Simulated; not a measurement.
# Y2Mo: a trial structure relaxed, part 2 of 2

Where does Y2Mo go from the start given, fluorite type (Fm-3m, No. 225)?

DFT PBE, scalar-relativistic, plane waves, PAW. Earlier steps stand in the parts before.

## 4. Relaxing cell and atoms (candidate A)

Input file input.yaml:

```yaml
crystal:
  lattice:
    - [0.0, 3.4577332989, 3.4577332989]
    - [3.4577332989, 0.0, 3.4577332989]
    - [3.4577332989, 3.4577332989, 0.0]
  atoms:
    - { symbol: "Y", position: [0.25, 0.25, 0.25] }
    - { symbol: "Y", position: [0.75, 0.75, 0.75] }
    - { symbol: Mo, position: [0.0, 0.0, 0.0] }
basis:
  ecutwfc: 420
kpoints:
  mp_grid: { grid: [12, 12, 12] }
hamiltonian:
  xc: pbe
scf:
  occupations: { method: gaussian, width: 0.1 }
output:
  forces: true
  stress: true
  eigenvalues: true
relax:
  adjacent_minimum: "off"
  f_tol: 0.01
  max_steps: 80
  cell: { stress_tol: 0.05 }
```

Command:

```console
dft run input.yaml --threads 1 --pin off --max-ram 2560MiB --backend cpu --events-out ev --progress --plain --runs-dir out
```

Log (excerpt; [...] marks lines left out):

```text
Warning: RAYON_NUM_THREADS=1 ignored (pool sized by the plan → 1); use --threads N
[...]
Pseudopotentials: kind: paw
Pseudopotential: Y, paw, valence charge 11, recommended cutoff 420 eV (normal), Y.paw
Pseudopotential: Mo, paw, valence charge 14, recommended cutoff 420 eV (normal), Mo.paw
Functional definition: PBE
[...]
Crystal: 3 atoms, lattice volume = 82.681 Å³
Basis set: ecut = 420 eV, 1639 PW (Γ), exchange–correlation on 72×72×72 points (8 copies of the dense FFT grid, shifted against one another)
Bands: 22, of which v1, the nominal top of the filled ones, is band 18 counted from 1 (17 counted from 0)
Symmetry: 48 space group operations
Space group: Fm-3m (ITA 225), of the structure as read, at distance tolerance 4.4e-5 Å
k-points: 72 of 1728
[...]
SCF iter   1: F=—  HF=-12651.269937 eV  |F-HF|=—  |Δ(HF+E_count)|=         —  Δρ=5.03e-3  dr2=2.95e-2  ethr=1.77e-3  ⟨swp⟩=4.3  Hψ=6276  notcnv=0
[...]
  atom   3  Mo     0.00000000     0.00000000     0.00000000
[...]
--- Stress (GPa, compression-positive) ---
       -0.033056       0.000000       0.000000
        0.000000      -0.033056      -0.000000
        0.000000      -0.000000      -0.033056
  P = ⅓ Tr σ = -0.0331 GPa (-0.331 kbar)
--- Band table (eV; the first three rows and the last of 72) ---
[... band rows left out ...]
[...]
--- Relaxed structure (2 steps of the walk, 2 accepted, 1 SCFs on fresh bases) ---
  F+E_penalty+E_count = -12651.27021186 eV   max|allowed force component| = 2.544e-17 eV/Å   (the final SCF, on the basis selected at the relaxed cell)
  cell:  # Å, volume = 82.8378 Å³
    - [-6.528445417147475e-35, 3.459921332131042, 3.459921332131042]
    - [3.459921332131042, -5.891523913035527e-35, 3.459921332131042]
    - [3.459921332131042, 3.459921332131042, -1.9107645123358462e-35]
  atoms:
    - { symbol: Y, position: [0.25, 0.25, 0.25] }
    - { symbol: Y, position: [0.7500000000000001, 0.7500000000000001, 0.7500000000000001] }
    - { symbol: Mo, position: [3.1040702558877255e-35, -2.5238702080582445e-35, -2.7946302303786685e-35] }
```

Run time: 27 s. Hardware: 1 thread of Arm Neoverse V1, shared host; peak memory 0.43 GiB.

The steps of the relaxation:

```
step  E - E(step 1) (eV/cell)  largest force component (eV/Å)  pressure (GPa)  volume (Å³)
   1                   0.0000                          0.0000            0.07        82.68
   2                   0.0000                          0.0000           -0.03        82.84
   3                   0.0000                          0.0000           -0.03        82.84
```

Step 1 is the start. Step 3 repeats the geometry before it on a plane-wave basis chosen anew for that cell, so its energy need not be comparable with the rows above.

Lengths and angles in the start's conventional setting:

|  | before | after | change |
| --- | --- | --- | --- |
| a (Å) | 6.915 | 6.920 | +0.1 % |
| b (Å) | 6.915 | 6.920 | +0.1 % |
| c (Å) | 6.915 | 6.920 | +0.1 % |
| volume (Å³/atom) | 27.56 | 27.61 | +0.2 % |
| shortest distance (Å) | 2.994 | 2.996 | +0.1 % |
| space group (0.01 Å) | Fm-3m | Fm-3m | same |

Forces and stress were held to the start's 48 operations: a distortion of lower symmetry was not tested.

## 5. Changed: ecutwfc 450 eV, chi_scale 0.3

Input file input.yaml:

```yaml
crystal:
  lattice:
    - [0.0, 3.4599213321, 3.4599213321]
    - [3.4599213321, 0.0, 3.4599213321]
    - [3.4599213321, 3.4599213321, 0.0]
  atoms:
    - { symbol: "Y", position: [0.25, 0.25, 0.25] }
    - { symbol: "Y", position: [0.75, 0.75, 0.75] }
    - { symbol: Mo, position: [0.0, 0.0, 0.0] }
basis:
  ecutwfc: "450 eV"
kpoints:
  mp_grid: { grid: [12, 12, 12] }
hamiltonian:
  xc: pbe
scf:
  occupations: { method: gaussian, width: 0.1 }
  initial_density: { chi_scale: 0.3 }
output:
  forces: true
  eigenvalues: true
  stress: true
```

Command:

```console
dft run input.yaml --threads 1 --pin off --max-ram 2560MiB --backend cpu --events-out ev --progress --plain --runs-dir out
```

Log (excerpt; [...] marks lines left out):

```text
Warning: RAYON_NUM_THREADS=1 ignored (pool sized by the plan → 1); use --threads N
[...]
Pseudopotentials: kind: paw
Pseudopotential: Y, paw, valence charge 11, recommended cutoff 420 eV (normal), Y.paw
Pseudopotential: Mo, paw, valence charge 14, recommended cutoff 420 eV (normal), Mo.paw
Functional definition: PBE
[...]
Crystal: 3 atoms, lattice volume = 82.838 Å³
Basis set: ecut = 450 eV, 1807 PW (Γ), exchange–correlation on 72×72×72 points (8 copies of the dense FFT grid, shifted against one another)
Bands: 22, of which v1, the nominal top of the filled ones, is band 18 counted from 1 (17 counted from 0)
Symmetry: 48 space group operations
Space group: Fm-3m (ITA 225), of the structure as read, at distance tolerance 4.4e-5 Å
k-points: 72 of 1728
[...]
SCF iter   1: F=—  HF=-12674.950056 eV  |F-HF|=—  |Δ(HF+E_count)|=         —  Δρ=2.29e-1  dr2=1.11e2  ethr=3.10e-3  ⟨swp⟩=4.0  Hψ=5860  notcnv=0
[...]
SCF iter  11: F=-12651.270733 eV  HF=-12651.270733 eV  |F-HF|=1.52e-9  |Δ(HF+E_count)|=   9.74e-8  Δρ=1.59e-6  dr2=2.85e-9  ethr=2.78e-10  ⟨swp⟩=6.0  Hψ=8277  notcnv=0
[...]
SCF converged after 11 iterations
Free energy (F): -12651.270733 eV
[...]
E sigma→0 (E₀):  -12651.262230 eV
Entropy (-TS):   -0.017006 eV (-5.669 meV/atom)
Fermi energy:    10.601441 eV
[...]
--- Forces (eV/Å), atoms counted from 1 ---
  atom   1  Y      0.00000000     0.00000000    -0.00000000
  atom   2  Y      0.00000000     0.00000000    -0.00000000
  atom   3  Mo    -0.00000000     0.00000000     0.00000000
[...]
--- Stress (GPa, compression-positive) ---
       -0.033218       0.000000       0.000000
        0.000000      -0.033218       0.000000
        0.000000       0.000000      -0.033218
  P = ⅓ Tr σ = -0.0332 GPa (-0.332 kbar)
--- Band table (eV; the first three rows and the last of 72) ---
[... band rows left out ...]
[...]
```

It took 12 s on 1 thread of Arm Neoverse V1, shared host; peak memory 0.4 GiB.

```csv
run,ending,energy change,pressure (GPa),gap (eV),force (eV/Å),cycles,time
step 4,converged,0,0.0,0.00,0.00,-,27 s
variant,converged,-0.2 meV/atom,0.0,0.00,0.00,11,12 s
```

Changing the cutoff and start leaves the energy as it was (-0.2 meV/atom).

## 6. Stability test: the unmoved cell on a coarse mesh (candidate A)

Input file input.yaml:

```yaml
crystal:
  lattice:
    - [-3.4599213321, 0.0, -3.4599213321]
    - [-3.4599213321, -3.4599213321, 0.0]
    - [-6.9198426643, 3.4599213321, 3.4599213321]
  atoms:
    - { symbol: "Y", position: [0.625, 0.625, 0.125] }
    - { symbol: "Y", position: [0.125, 0.125, 0.625] }
    - { symbol: "Y", position: [0.875, 0.875, 0.375] }
    - { symbol: "Y", position: [0.375, 0.375, 0.875] }
    - { symbol: Mo, position: [1.0, 1.0, 0.0] }
    - { symbol: Mo, position: [0.5, 0.5, 0.5] }
basis:
  ecutwfc: 420
kpoints:
  mp_grid: { grid: [6, 6, 6] }
hamiltonian:
  xc: pbe
scf:
  occupations: { method: gaussian, width: 0.1 }
output:
  forces: true
  stress: true
  eigenvalues: true
```

Command:

```console
dft run input.yaml --threads 1 --pin off --max-ram 2560MiB --backend cpu --events-out ev --progress --plain --runs-dir out
```

Log (excerpt; [...] marks lines left out):

```text
Warning: RAYON_NUM_THREADS=1 ignored (pool sized by the plan → 1); use --threads N
[...]
Pseudopotentials: kind: paw
Pseudopotential: Y, paw, valence charge 11, recommended cutoff 420 eV (normal), Y.paw
Pseudopotential: Mo, paw, valence charge 14, recommended cutoff 420 eV (normal), Mo.paw
Functional definition: PBE
[...]
Crystal: 6 atoms, lattice volume = 165.676 Å³
Basis set: ecut = 420 eV, 3261 PW (Γ), exchange–correlation on 72×72×120 points (8 copies of the dense FFT grid, shifted against one another)
Bands: 44, of which v1, the nominal top of the filled ones, is band 36 counted from 1 (35 counted from 0)
Symmetry: 24 space group operations
Space group: Fm-3m (ITA 225), of the structure as read, at distance tolerance 5.5e-5 Å
k-points: 32 of 216
[...]
SCF iter   1: F=—  HF=-25302.542412 eV  |F-HF|=—  |Δ(HF+E_count)|=         —  Δρ=5.12e-3  dr2=5.87e-2  ethr=1.77e-3  ⟨swp⟩=6.2  Hψ=5073  notcnv=0
[...]
SCF converged after 6 iterations
Free energy (F): -25302.544094 eV
[...]
E sigma→0 (E₀):  -25302.529008 eV
Entropy (-TS):   -0.030172 eV (-5.029 meV/atom)
Fermi energy:    10.604135 eV
[...]
--- Forces (eV/Å), atoms counted from 1 ---
  atom   1  Y      0.00329639    -0.00329639    -0.00329639
  atom   2  Y      0.00329639    -0.00329639    -0.00329639
  atom   3  Y     -0.00329639     0.00329639     0.00329639
  atom   4  Y     -0.00329639     0.00329639     0.00329639
  atom   5  Mo    -0.00000000    -0.00000000     0.00000000
  atom   6  Mo    -0.00000000    -0.00000000     0.00000000
[...]
--- Stress (GPa, compression-positive) ---
       -0.042211       0.019016       0.019016
        0.019016      -0.042211      -0.019016
        0.019016      -0.019016      -0.042211
  P = ⅓ Tr σ = -0.0422 GPa (-0.422 kbar)
--- Band table (eV; the first three rows and the last of 32) ---
[...]
```

It took 17 s on 1 thread of Arm Neoverse V1, shared host; peak memory 0.49 GiB.

The cell is 2 times the relaxed one, so that distortions of longer period can show.

## 7. Rattled and relaxed without symmetry (candidate A)

Atoms are moved at random (σ = 0.1 Å a coordinate) and the cell is strained at random by about 1.5 %.

Input file input.yaml:

```yaml
crystal:
  lattice:
    - [-3.5034026933, 0.0094361094, -3.5710277301]
    - [-3.5059135432, -3.5467153837, 0.0119469593]
    - [-6.8612510331, 3.384192371, 3.4160372671]
  atoms:
    - { symbol: "Y", position: [0.5907680669, 0.6562610702, 0.0986526538] }
    - { symbol: "Y", position: [0.1471796372, 0.1503878357, 0.6050673021] }
    - { symbol: "Y", position: [0.8833753856, 0.835517266, 0.3865111155] }
    - { symbol: "Y", position: [0.3788266711, 0.3775078887, 0.8977261644] }
    - { symbol: Mo, position: [1.0075360517, 0.9636943325, 0.013850458] }
    - { symbol: Mo, position: [0.4923141875, 0.5166316069, 0.4981923062] }
basis:
  ecutwfc: 420
kpoints:
  mp_grid: { grid: [6, 6, 6] }
hamiltonian:
  xc: pbe
scf:
  occupations: { method: gaussian, width: 0.1 }
output:
  forces: true
  stress: true
  eigenvalues: true
relax:
  adjacent_minimum: "off"
  f_tol: 0.015
  max_steps: 120
  cell: { stress_tol: 0.15 }
```

Command:

```console
dft run input.yaml --threads 1 --pin off --max-ram 2560MiB --backend cpu --events-out ev --progress --plain --runs-dir out
```

Log:

```text
Warning: RAYON_NUM_THREADS=1 ignored (pool sized by the plan → 1); use --threads N
Engine: dft, aarch64-unknown-linux-gnu
Pseudopotentials: kind: paw
Pseudopotential: Y, paw, valence charge 11, recommended cutoff 420 eV (normal), Y.paw
Pseudopotential: Mo, paw, valence charge 14, recommended cutoff 420 eV (normal), Mo.paw
Functional definition: PBE
  parameter kappa = 0.804
  parameter beta = 0.06672455060314922
  exchange = pbe_x(kappa = kappa, mu = beta*pi^2/3)
  correlation = pbe_c(beta = beta)
Crystal: 6 atoms, lattice volume = 171.970 Å³
Basis set: ecut = 420 eV, 3371 PW (Γ), exchange–correlation on 72×72×120 points (8 copies of the dense FFT grid, shifted against one another)
Bands: 44, of which v1, the nominal top of the filled ones, is band 36 counted from 1 (35 counted from 0)
Symmetry: 1 space group operations
Space group: P1 (ITA 1), of the structure as read, at distance tolerance 5.6e-5 Å
k-points: 112 of 216 (time reversal used)
Non-local potential: Y, projectors of the file, l = 0: 3, l = 1: 2, l = 2: 2, l = 3: 1
Non-local potential: Mo, projectors of the file, l = 0: 3, l = 1: 2, l = 2: 2, l = 3: 1
PAW form: soft (Blöchl's): semilocal exchange-correlation on the pseudo side does not see the compensation charge
PAW one-centre angular grid: Y, 590 points (default); XC on 64 Gauss nodes
PAW one-centre angular grid: Mo, 590 points (default); XC on 64 Gauss nodes
Initial density: superposition of atomic densities (neutral atoms: chi_scale 0, normalization atom), corrected by the library's trained network
Initial wavefunctions: pseudopotential atomic-orbital guess
Functional: x = pbe(κ = 0.804, μ = 0.2195149727645171), c = pbe(β = 0.06672455060314922)
SCF iter   1: F=—  HF=-25301.877644 eV  |F-HF|=—  |Δ(HF+E_count)|=         —  Δρ=6.54e-3  dr2=6.17e-2  ethr=1.77e-3  ⟨swp⟩=6.5  Hψ=18564  notcnv=0
preconditioner: auto → Kerker (q_TF=auto, 2.360 Å⁻¹)  [metal: Δε(μ)=0.002 eV  Ē_g=2.333 eV  σ=0.100 eV  W_gap=0.01  n_scr=32 (ndim 8)  ℏωp=13.9 eV  f_vac=0.000  D(μ)=9.25/eV (n_scr^D=96)]
SCF iter   2: F=—  HF=-25301.879814 eV  |F-HF|=—  |Δ(HF+E_count)|=   2.17e-3  Δρ=3.51e-3  dr2=1.10e-2  ethr=8.57e-5  ⟨swp⟩=1.1  Hψ=5833  notcnv=0
SCF iter   3: F=—  HF=-25301.881188 eV  |F-HF|=—  |Δ(HF+E_count)|=   1.37e-3  Δρ=6.87e-4  dr2=7.21e-4  ethr=1.52e-5  ⟨swp⟩=1.7  Hψ=5583  notcnv=0
SCF iter   4: F=—  HF=-25301.881458 eV  |F-HF|=—  |Δ(HF+E_count)|=   2.70e-4  Δρ=1.57e-4  dr2=6.30e-5  ethr=1.00e-6  ⟨swp⟩=2.0  Hψ=5720  notcnv=0
SCF iter   5: F=—  HF=-25301.881461 eV  |F-HF|=—  |Δ(HF+E_count)|=   3.59e-6  Δρ=5.31e-5  dr2=8.82e-6  ethr=8.75e-8  ⟨swp⟩=2.0  Hψ=5924  notcnv=0
SCF iter   6: F=—  HF=-25301.881462 eV  |F-HF|=—  |Δ(HF+E_count)|=   7.73e-7  Δρ=2.22e-5  dr2=1.55e-6  ethr=1.22e-8  ⟨swp⟩=2.0  Hψ=5732  notcnv=0
SCF iter   7: F=-25301.881462 eV  HF=-25301.881462 eV  |F-HF|=2.94e-8  |Δ(HF+E_count)|=   1.36e-7  Δρ=5.51e-6  dr2=9.47e-8  ethr=1.39e-10  ⟨swp⟩=8.5  Hψ=20132  notcnv=0
SCF 1 converged in 7 iterations: F = -25301.881462 eV  dr2 = 9.47e-8
relax step   1: F+E_penalty+E_count = -25301.88146183 eV  Δ(F+E_penalty+E_count) = +0.000e0 eV  max|allowed force component| = 1.188e0 eV/Å  Δτ_max = 0.0000 Å  P = -0.973 GPa  Ω = 171.970 Å³  (7 SCF iters, dr2 threshold 1.00e-7 eV, accepted)
Crystal: 6 atoms, lattice volume = 166.240 Å³
Basis set: ecut = 420 eV, 3249 PW (Γ), exchange–correlation on 72×72×120 points (8 copies of the dense FFT grid, shifted against one another)
Initial density: handed on by an earlier stage of this run
Initial wavefunctions: those handed on with the density
iter 1 solved again at ethr=1.28e-3 eV; its pass at ethr=3.10e-3 eV (dr2=9.24e-1 eV) is discarded
SCF iter   1: F=—  HF=-25302.627970 eV  |F-HF|=—  |Δ(HF+E_count)|=         —  Δρ=1.55e-2  dr2=9.48e-1  ethr=1.28e-3  ⟨swp⟩=1.0  Hψ=24430  notcnv=0
preconditioner: auto → Kerker (q_TF=auto, 2.373 Å⁻¹)  [metal: Δε(μ)=0.011 eV  Ē_g=2.395 eV  σ=0.100 eV  W_gap=0.06  n_scr=28 (ndim 8)  ℏωp=14.1 eV  f_vac=0.000  D(μ)=6.91/eV (n_scr^D=60)]
SCF iter   2: F=—  HF=-25302.517798 eV  |F-HF|=—  |Δ(HF+E_count)|=   1.10e-1  Δρ=7.57e-3  dr2=2.18e-1  ethr=1.28e-3  ⟨swp⟩=1.0  Hψ=4928  notcnv=0
[... 2 lines left out ...]
SCF iter   5: F=—  HF=-25302.479916 eV  |F-HF|=—  |Δ(HF+E_count)|=   5.66e-5  Δρ=1.08e-4  dr2=3.48e-5  ethr=4.47e-7  ⟨swp⟩=2.1  Hψ=6434  notcnv=0
SCF iter   6: F=—  HF=-25302.479914 eV  |F-HF|=—  |Δ(HF+E_count)|=   2.06e-6  Δρ=3.61e-5  dr2=4.91e-6  ethr=4.83e-8  ⟨swp⟩=2.5  Hψ=6243  notcnv=0
SCF iter   7: F=-25302.479914 eV  HF=-25302.479914 eV  |F-HF|=5.82e-8  |Δ(HF+E_count)|=   2.43e-8  Δρ=1.32e-5  dr2=5.22e-7  ethr=8.33e-10  ⟨swp⟩=6.0  Hψ=20251  notcnv=0
SCF 2 converged in 7 iterations: F = -25302.479914 eV  dr2 = 5.22e-7
relax step   2: F+E_penalty+E_count = -25302.47991374 eV  Δ(F+E_penalty+E_count) = -5.985e-1 eV  max|allowed force component| = 4.262e-1 eV/Å  Δτ_max = 0.1948 Å  P = -0.132 GPa  Ω = 166.240 Å³  energy of the carried Pulay correction = +3.212e-4 eV  (7 SCF iters, dr2 threshold 6.00e-7 eV, accepted)
Crystal: 6 atoms, lattice volume = 165.523 Å³
Basis set: ecut = 420 eV, 3261 PW (Γ), exchange–correlation on 72×72×120 points (8 copies of the dense FFT grid, shifted against one another)
iter 1 solved again at ethr=4.75e-4 eV; its pass at ethr=3.10e-3 eV (dr2=3.42e-1 eV) is discarded
SCF iter   1: F=—  HF=-25302.570939 eV  |F-HF|=—  |Δ(HF+E_count)|=         —  Δρ=7.46e-3  dr2=3.24e-1  ethr=4.75e-4  ⟨swp⟩=1.0  Hψ=22685  notcnv=0
preconditioner: auto → Kerker (q_TF=auto, 2.375 Å⁻¹)  [metal: Δε(μ)=0.010 eV  Ē_g=2.407 eV  σ=0.100 eV  W_gap=0.05  n_scr=34 (ndim 8)  ℏωp=14.1 eV  f_vac=0.000  D(μ)=6.15/eV (n_scr^D=48)]
SCF iter   2: F=—  HF=-25302.548651 eV  |F-HF|=—  |Δ(HF+E_count)|=   2.23e-2  Δρ=3.57e-3  dr2=6.05e-2  ethr=4.50e-4  ⟨swp⟩=1.0  Hψ=4928  notcnv=0
SCF iter   3: F=—  HF=-25302.542053 eV  |F-HF|=—  |Δ(HF+E_count)|=   6.60e-3  Δρ=7.04e-4  dr2=1.20e-3  ethr=8.41e-5  ⟨swp⟩=1.0  Hψ=4928  notcnv=0
SCF iter   4: F=—  HF=-25302.541901 eV  |F-HF|=—  |Δ(HF+E_count)|=   1.52e-4  Δρ=1.52e-4  dr2=6.22e-5  ethr=1.67e-6  ⟨swp⟩=2.0  Hψ=6097  notcnv=0
SCF iter   5: F=—  HF=-25302.541875 eV  |F-HF|=—  |Δ(HF+E_count)|=   2.58e-5  Δρ=4.54e-5  dr2=8.52e-6  ethr=8.65e-8  ⟨swp⟩=2.0  Hψ=6221  notcnv=0
SCF iter   6: F=—  HF=-25302.541875 eV  |F-HF|=—  |Δ(HF+E_count)|=   4.54e-8  Δρ=1.57e-5  dr2=9.71e-7  ethr=1.18e-8  ⟨swp⟩=2.3  Hψ=6009  notcnv=0
```

Run time: 4.3 min. Hardware: 1 thread of Arm Neoverse V1, shared host.

The run hit its time limit, so its numbers aren't used.

## 8. What came out

The summary covers parts 1 to 2.

Formation energies count from the elements, computed with the same settings in runs not shown here.

Rows marked E are candidates relaxed earlier by the same steps.

| candidate | start | space group at the end | atoms | volume (Å³/atom) | energy above the lowest (meV/atom) | gap on the mesh (eV) | formation energy (eV/atom) |
| --- | --- | --- | --- | --- | --- | --- | --- |
| E1 | AlB2 type (P6/mmm, No. 191) | P6/mmm | 3 | 23.47 | 0.0 | 0.00 | +0.580 |
| A | fluorite type (Fm-3m, No. 225) | Fm-3m | 3 | 27.61 | 120.7 | 0.00 | +0.700 |

E1 (P6/mmm) is lowest, 121 meV/atom under A. The ranking holds among these candidates alone. The lowest formation energy here, +0.58 eV/atom, is positive, so the elements lie lower than the structures tried; another structure of the compound can lie lower.
